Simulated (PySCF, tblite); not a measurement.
# C₆H₁₅AsO: geometry, infrared bands and NMR shifts

Wanted: the infrared bands and NMR shifts of C₆H₁₅AsO (`CC[As](C)CCOC`), by calculation.

The runs use tblite 0.8.0 and PySCF 2.14.0, with density-fitted response routines of our own; the level of theory stands in each step. All values are computed, except where a source is named. Atoms are numbered from 0 throughout.

### Step 1. Starting geometry

23 atoms, charge 0, multiplicity 1; geometry from: force field or distance geometry start.

Bonds of the start (Å): C0–C1 1.51, C1–As2 1.96, As2–C3 1.99, As2–C4 1.97, C4–C5 1.47, C5–O6 1.37, O6–C7 1.37, C0–H8 1.11, C0–H9 1.14, C0–H10 1.11, C1–H11 1.10, C1–H12 1.14, C3–H13 1.10, C3–H14 1.11, C3–H15 1.11, C4–H16 1.14, C4–H17 1.10, C5–H18 1.12, C5–H19 1.13, C7–H20 1.12, C7–H21 1.12, C7–H22 1.10.

### Step 2. Optimising the geometry with GFN2-xTB

What the job is given:

```
{"job": {"kind": "relax", "xc": "GFN2-xTB", "basis": "xTB"}, "charge": 0, "multiplicity": 1}
C     -3.234900    -0.301300     0.208500
C     -2.001800    -0.839500     0.883400
As    -0.468600     0.329000     0.516000
C     -1.154800     1.768500    -0.675900
C      0.937000    -0.561100    -0.534300
C      1.936700    -1.249000     0.296600
O      2.590400    -0.414300     1.167700
C      3.284700     0.581000     0.532200
H     -2.995000     0.177000    -0.762100
H     -3.693200     0.520800     0.845600
H     -4.012100    -1.078800     0.042200
H     -1.851100    -1.870300     0.520100
H     -2.203200    -0.922200     2.007400
H     -2.190500     2.033600    -0.432000
H     -0.453700     2.619500    -0.544100
H     -1.046300     1.354600    -1.696200
H      0.467800    -1.250500    -1.305500
H      1.415500     0.223900    -1.143600
H      1.475100    -2.093000     0.868200
H      2.709900    -1.691700    -0.403000
H      3.807000     1.213900     1.298500
H      2.608500     1.297800    -0.001700
H      4.067500     0.179000    -0.132100
```

On the command line:

```sh
> OMP_NUM_THREADS=1 python probes_run.py task.json out
```

One launch serves the whole session: the jobs run in the order shown.

**Question.** This job is followed by: GFN2-xTB harmonic vibrations, gas phase; GIAO PBE0/pcSseg-1 NMR shielding, non-relativistic, gas phase. Predict these results of the whole session: strongest single infrared mode (GFN2-xTB); zero-point energy (GFN2-xTB); 13C shifts against TMS (PBE0/pcSseg-1); 1H shifts against TMS (PBE0/pcSseg-1, means over atoms taken as alike); 75As shifts against AsH3 (PBE0/pcSseg-1); 17O shifts against H2O (PBE0/pcSseg-1).

The runs gave:

| quantity | value |
| --- | --- |
| strongest single infrared mode (GFN2-xTB) | 2846 cm⁻¹, 102 km/mol |
| zero-point energy (GFN2-xTB) | 123.2 kcal/mol |
| 13C shifts against TMS (PBE0/pcSseg-1) | 70.4, 58.8, 36.1, 28.0, 12.6, 11.6 ppm |
| 1H shifts against TMS (PBE0/pcSseg-1, means over atoms taken as alike) | 3.78, 3.45, 1.79, 1.53, 1.25, 0.82 ppm |
| 75As shifts against AsH3 (PBE0/pcSseg-1) | 543 ppm |
| 17O shifts against H2O (PBE0/pcSseg-1) | 34.9 ppm |

What this shows: Relaxing lowered the energy by 1.162 eV in 191 steps; the close pair that moved most is C4–C5, from 1.471 to 1.525 Å. All 63 modes are real, so the xTB geometry is a minimum. The strongest single mode, at 2846 cm⁻¹, moves mainly H19. GFN2-xTB is a fitted tight-binding method: band positions and strengths are rough. Its intensities can rank the bands wrongly. The most deshielded carbon is C5 (sp3 CH2 bonded to O), at 70.4 ppm: deshielded by the electronegative neighbour. The most deshielded hydrogen is H18, H19 (mean) (hydrogen on an sp3 CH2 bonded to O), at 3.78 ppm: its carbon carries O, hence the downfield position. At PBE0/pcSseg-1: Shielding is most anisotropic at As2 (span 157 ppm, paramagnetic term -1430 ppm). Spin-orbit coupling is left out, which matters for shieldings and couplings at and beside the heavy atoms.

Wall-clock with 23 atoms in the input: PBE0/pcSseg-1 NMR shielding in PySCF, 3 min, on one thread of Intel Xeon at 2.5 GHz. Time covers all that its run computed. The hosts were shared with other jobs.
